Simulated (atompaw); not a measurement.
**Pseudopotential generation for Ga: PAW (atompaw), PBE**

Task: generate the file, and judge it by its logarithmic derivatives, its ghosts and its cutoff.

Method: atompaw 4.2.0.5, PBE, scalar-relativistic.

### Step 1. Starting point

The settings as typed:

* element: gallium (Ga, Z = 31)
* type: PAW
* frozen core: [Ne] 3s2
* valence charge: 19
* reference configuration: 3p6 3d10 4s2 4p1
* partial waves: 4s (bound): rc 1.65 bohr; 4s channel at 0.35 Ry: rc 1.65 bohr; 3p (bound): rc 0.80 bohr; 4p (bound): rc 1.65 bohr; 3d (bound): rc 1.65 bohr; 3d channel at 0.3 Ry: rc 1.10 bohr
* local potential: ultrasoft scheme with l = 3 at 0 Ry, radius 1.25 bohr
* core correction: smooth core density matched at 1.15 bohr
* augmentation charge: sinc compensation charge, radius 1.50 bohr; PAW radius 1.65 bohr; waves and projectors: custom rrkj gramschmidtortho

An earlier all-electron run gives the scale for the radii.

All-electron outer shells of the reference configuration (PBE, scalar-relativistic, ld1.x):

| shell | level (eV) | outermost node (bohr) | outermost maximum (bohr) |
| --- | --- | --- | --- |
| 2p | -1098.84 | – | 0.15 |
| 3s | -148.13 | 0.27 | 0.56 |
| 3p | -98.86 | 0.24 | 0.56 |
| 3d | -19.15 | – | 0.53 |
| 4s | -8.95 | 0.81 | 1.90 |
| 4p | -2.58 | 0.87 | 2.53 |

### Step 2. Generating the potential

Input file Ga.input:

```
Ga 31
GGA-PBE scalarrelativistic loggrid 1500 logderivrange -9 5 351
4 4 3 0 0 0
4 1 1
0 0 0
c
c
c
v
c
v
v
v
2
1.65 1.50 1.25 1.15
y
0.35
n
n
y
0.3
n
custom rrkj gramschmidtortho sinc
3 0 ultrasoft
1.65
1.65
0.80
1.65
1.65
1.10
PWSCFOUT
UPFDX 0.0125d0 UPFXMIN -7.d0 UPFZMESH 31.d0
END
```

On the command line:

```sh
$ atompaw < Ga.input > Ga.log
```

Output in the file Ga (summary file):

```text
 Completed calculations for Ga (AE)

 Exchange-correlation type: GGA, Perdew-Burke-Ernzerhof

 Radial integration grid is logarithmic 
 r0 =   2.7104631E-04 h =   8.4024356E-03   n =      1500 rmax =   8.0000000E+01

 Scalar relativistic calculation

 AEatom converged in  44 iterations
   nz     =  31.00
   delta  =       1.467274956419E-15

 All Electron Orbital energies:         
  n  l      occupancy      energy
  1  0      2.0000000E+00 -7.5188853E+02
  2  0      2.0000000E+00 -9.2779179E+01
  3  0      2.0000000E+00 -1.0887057E+01
  4  0      2.0000000E+00 -6.5771896E-01
  2  1      6.0000000E+00 -8.0762989E+01
  3  1      6.0000000E+00 -7.2660233E+00
  4  1      1.0000000E+00 -1.8956760E-01
  3  2      1.0000000E+01 -1.4078300E+00

 Total energy
   Total                    :    -3887.87566036111320

 ---
 Completed calculations for Ga (SC)

 Exchange-correlation type: GGA, Perdew-Burke-Ernzerhof

 Radial integration grid is logarithmic 
 r0 =   2.7104631E-04 h =   8.4024356E-03   n =      1500 rmax =   8.0000000E+01

 Scalar relativistic calculation

 SCatom converged in   5 iterations
   nz     =  31.00
   delta  =       5.806515981952E-17

 Valence Electron Orbital energies:         
  n  l      occupancy      energy
   4  0      2.0000000E+00 -6.5771896E-01
   3  1      6.0000000E+00 -7.2660233E+00
   4  1      1.0000000E+00 -1.8956760E-01
   3  2      1.0000000E+01 -1.4078300E+00

 Total energy
   Total                    :    -3887.87566035805548
   Valence                  :     -510.63143713607030

 PAW parameters: 
       lmax =            2
         rc =    1.6625361103070269     
        irc =         1039
   rc_shape =    1.5030519754665737     
    rc_vloc =    1.2598740360438148     
    rc_core =    1.1583175112269248     
   Vloc: Non norm-conserving form with l= 3;e=   0.0000E+00
   Projector type: RRKJ pseudization + Gram-Schmidt ortho.
   Sinc^2 compensation charge shape zeroed at   1.5031E+00

 Number of basis functions     6
 No.   n  nodes  l      Energy         Cp coeff         Occ
  1    4    3    0   -0.6577190E+00  0.1000000E+01  0.2000000E+01
  2  999    4    0    0.3500000E+00  0.2577409E-02  0.0000000E+00
  3    3    1    1   -0.7266023E+01  0.1000000E+01  0.6000000E+01
  4    4    2    1   -0.1895676E+00  0.8702833E+00  0.1000000E+01
  5    3    0    2   -0.1407830E+01  0.1000000E+01  0.1000000E+02
  6  999    1    2    0.3000000E+00  0.8299028E+00  0.0000000E+00

 Eigenvalues of overlap operator (in the basis of projectors):
    1        4.99086262E-01
    2        1.36276091E+00
    3        3.02510208E+00
    4        6.03926461E+00
    5        1.87227677E+01
    6        4.20416071E+02

 Orbital leakage outside PAW augmentation regions
   orb  is_core?  %out_of_sphere
   1 0    T           0.00
   2 0    T           0.00
   3 0    T           0.19
   4 0    F          76.68
   2 1    T           0.00
   3 1    F           0.51
   4 1    F          92.04
   3 2    F           5.29

 Summary of PAW energies
   Total valence energy     :   -510.64420947852807
   Smooth energy            :     59.27279583152242
   One center               :   -569.91700531005051
   Smooth kinetic           :    106.91305052226497
   Vloc energy              :    -37.46143613346442
   Smooth exch-corr         :    -20.16146608103253
   One-center xc            :   -130.77417540805985
```

Run time: 9.8 s. Hardware: 1 thread, shared host.

All-electron and pseudo partial waves u(r) = r·R(r), from the program's wave files:

```
r (bohr)   3d AE   3d PS    4s AE   4s PS
   0.063  0.0501  0.0005   0.0015  0.0132
   0.127  0.2333  0.0037   0.1816  0.0270
   0.190  0.4703  0.0120   0.1532  0.0414
   0.254  0.6966  0.0277   0.0128  0.0574
   0.317  0.8720  0.0517  -0.1360  0.0747
   0.381  0.9947  0.0852  -0.2477  0.0941
   0.444  1.0652  0.1270  -0.3047  0.1154
   0.508  1.0946  0.1771  -0.3125  0.1393
   0.571  1.0925  0.2322  -0.2813  0.1652
   0.635  1.0680  0.2915  -0.2219  0.1938
   0.698  1.0297  0.3504  -0.1465  0.2241
   0.762  0.9818  0.4078  -0.0606  0.2570
   0.825  0.9297  0.4590   0.0270  0.2911
   0.888  0.8755  0.5025   0.1137  0.3266
   0.952  0.8203  0.5368   0.1979  0.3636
   1.015  0.7669  0.5596   0.2753  0.4005
   1.079  0.7145  0.5711   0.3473  0.4381
   1.142  0.6652  0.5712   0.4112  0.4746
   1.206  0.6178  0.5610   0.4687  0.5106
   1.269  0.5739  0.5424   0.5183  0.5444
   1.333  0.5320  0.5169   0.5618  0.5766
   1.396  0.4935  0.4874   0.5981  0.6057
   1.460  0.4570  0.4553   0.6290  0.6322
   1.523  0.4236  0.4233   0.6539  0.6549
   1.587  0.3921  0.3921   0.6740  0.6742
   1.650  0.3633  0.3633   0.6893  0.6893
```

### Step 3. Logarithmic derivatives

Taken from the files of the generation run. The phase is arctan(r·u′/u) with u = r·R, unwrapped, with energies in Ry. A pole is an energy at which the radial function vanishes at the test radius. The pseudo phase is shifted by a multiple of π to meet the all-electron one at the reference energy. Levels narrower than the energy grid can be missing from the poles. The last column is the largest difference on the grid between −1 and +1 Ry.

| channel | radius (bohr) | reference (Ry) | poles AE | poles PS | window around the reference with phases within 0.05 rad (Ry) | largest difference near zero (rad) |
| --- | --- | --- | --- | --- | --- | --- |
| s | 1.66 | -0.66 | none | -2.22 | above -2.2 | 0.000 |
| p | 1.66 | -0.19 | -7.14 | -7.14 | below 1.9 | 0.009 |
| d | 1.66 | -1.41 | -1.00 | -1.00 | below 3.7 | 0.000 |

Phases (rad) along the scan:

```
E (Ry)    p AE    p PS    d AE    d PS
 -9.00   1.331   1.328   1.372   1.373
 -8.52   1.310   1.307   1.366   1.367
 -8.04   1.268   1.264   1.360   1.361
 -7.56   1.043   1.036   1.353   1.354
 -7.08  -1.615  -1.616   1.346   1.347
 -6.60  -1.739  -1.741   1.337   1.338
 -6.12  -1.776  -1.779   1.328   1.329
 -5.64  -1.800  -1.802   1.317   1.318
 -5.16  -1.819  -1.822   1.304   1.305
 -4.68  -1.837  -1.840   1.288   1.289
 -4.20  -1.856  -1.859   1.269   1.270
 -3.72  -1.877  -1.880   1.243   1.244
 -3.24  -1.901  -1.904   1.207   1.208
 -2.76  -1.929  -1.932   1.147   1.147
 -2.28  -1.963  -1.965   1.017   1.018
 -1.80  -2.005  -2.007   0.475   0.476
 -1.32  -2.058  -2.060  -1.283  -1.283
 -0.84  -2.130  -2.131  -1.639  -1.639
 -0.36  -2.229  -2.229  -1.754  -1.754
  0.12  -2.373  -2.374  -1.824  -1.824
  0.60  -2.591  -2.595  -1.882  -1.882
  1.08  -2.918  -2.934  -1.940  -1.940
  1.56  -3.337  -3.374  -2.007  -2.006
  2.04  -3.733  -3.787  -2.092  -2.090
  2.52  -4.021  -4.078  -2.209  -2.202
  3.00  -4.211  -4.268  -2.380  -2.365
  3.48  -4.338  -4.394  -2.646  -2.609
  3.96  -4.427  -4.484  -3.039  -2.967
  4.44  -4.492  -4.551  -3.497  -3.398
  4.92  -4.542  -4.604  -3.872  -3.775
```

### Step 4. Plane-wave convergence, by spherical Bessel functions

A separate test, outside the generator: the pseudo-atom's Hamiltonian at the reference potential is diagonalised in spherical Bessel functions j_l(qr) that vanish at 20 bohr, with q² up to the cutoff.

All-electron valence levels (Ry): 4s -0.6577, 3p -7.2660, 4p -0.1896, 3d -1.4078. The lowest levels of each channel (Ry) by cutoff; the last column sums, over occupied levels, occupation times the distance from the level at 400 Ry. A positive value at high cutoff is not a bound level.

```
cutoff (Ry)     s #1     s #2     p #1     p #2     d #1    f #1  Σ f·Δε (mRy)
          8  -0.6500  -0.0275  -0.1863   0.0245  -0.1965  0.1018       54610.8
         18  -0.6577  -0.0281  -0.1893   0.0241  -1.2434  0.1018       44105.4
         30  -1.4898  -0.6577  -1.9053  -0.1895  -1.3960  0.1018       32284.4
         50  -2.1979  -0.6577  -6.3132  -0.1896  -1.4075  0.1018        5721.2
         80  -2.2364  -0.6578  -7.1726  -0.1896  -1.4078  0.1018         561.7
        120  -2.2374  -0.6578  -7.2636  -0.1896  -1.4078  0.1018          15.6
        140  -2.2374  -0.6578  -7.2650  -0.1896  -1.4078  0.1018           6.8
        180  -2.2374  -0.6578  -7.2653  -0.1896  -1.4078  0.1018           5.1
        230  -2.2374  -0.6578  -7.2660  -0.1896  -1.4078  0.1018           0.8
        300  -2.2374  -0.6578  -7.2661  -0.1896  -1.4078  0.1018           0.5
        400  -2.2374  -0.6578  -7.2661  -0.1896  -1.4078  0.1018           0.0
```

The sum stays within 10 mRy from 140 Ry and within 1 mRy from 230 Ry. The sum leaves out empty levels, which can need more. Ghost test: ghost state, bound below the all-electron valence or empty levels of the same l: s at -30.4 eV.

### Step 5. Results

| quantity | value |
| --- | --- |
| cutoffs for 10 and 1 mRy, occupied levels | 140 Ry and 230 Ry |
| bound ghosts | s at -30.44 eV |
| largest phase difference near zero energy, channels read | 0.009 rad |
| lowest eigenvalue of the overlap (Bessel basis) | 0.466 (s) |
| share of valence orbitals outside the PAW sphere | 4s 77 %, 3p 1 %, 4p 92 %, 3d 5 % |
| UPF file | written |

In words: It has a bound ghost (s), a state that the atom doesn't have, and that rules the file out. It counts as very hard, with 140 Ry needed at the looser tolerance. The slowest occupied level is 3p: taken alone it needs 180 Ry to come within 1 mRy, against 40 Ry for 3d. Near zero energy the phases of the channels with partial waves agree within 0.009 rad. The pseudo curves have a pole with no partner nearby in the atom's: s at -2.22 Ry. These are tests on the free atom; a crystal test is still owed.
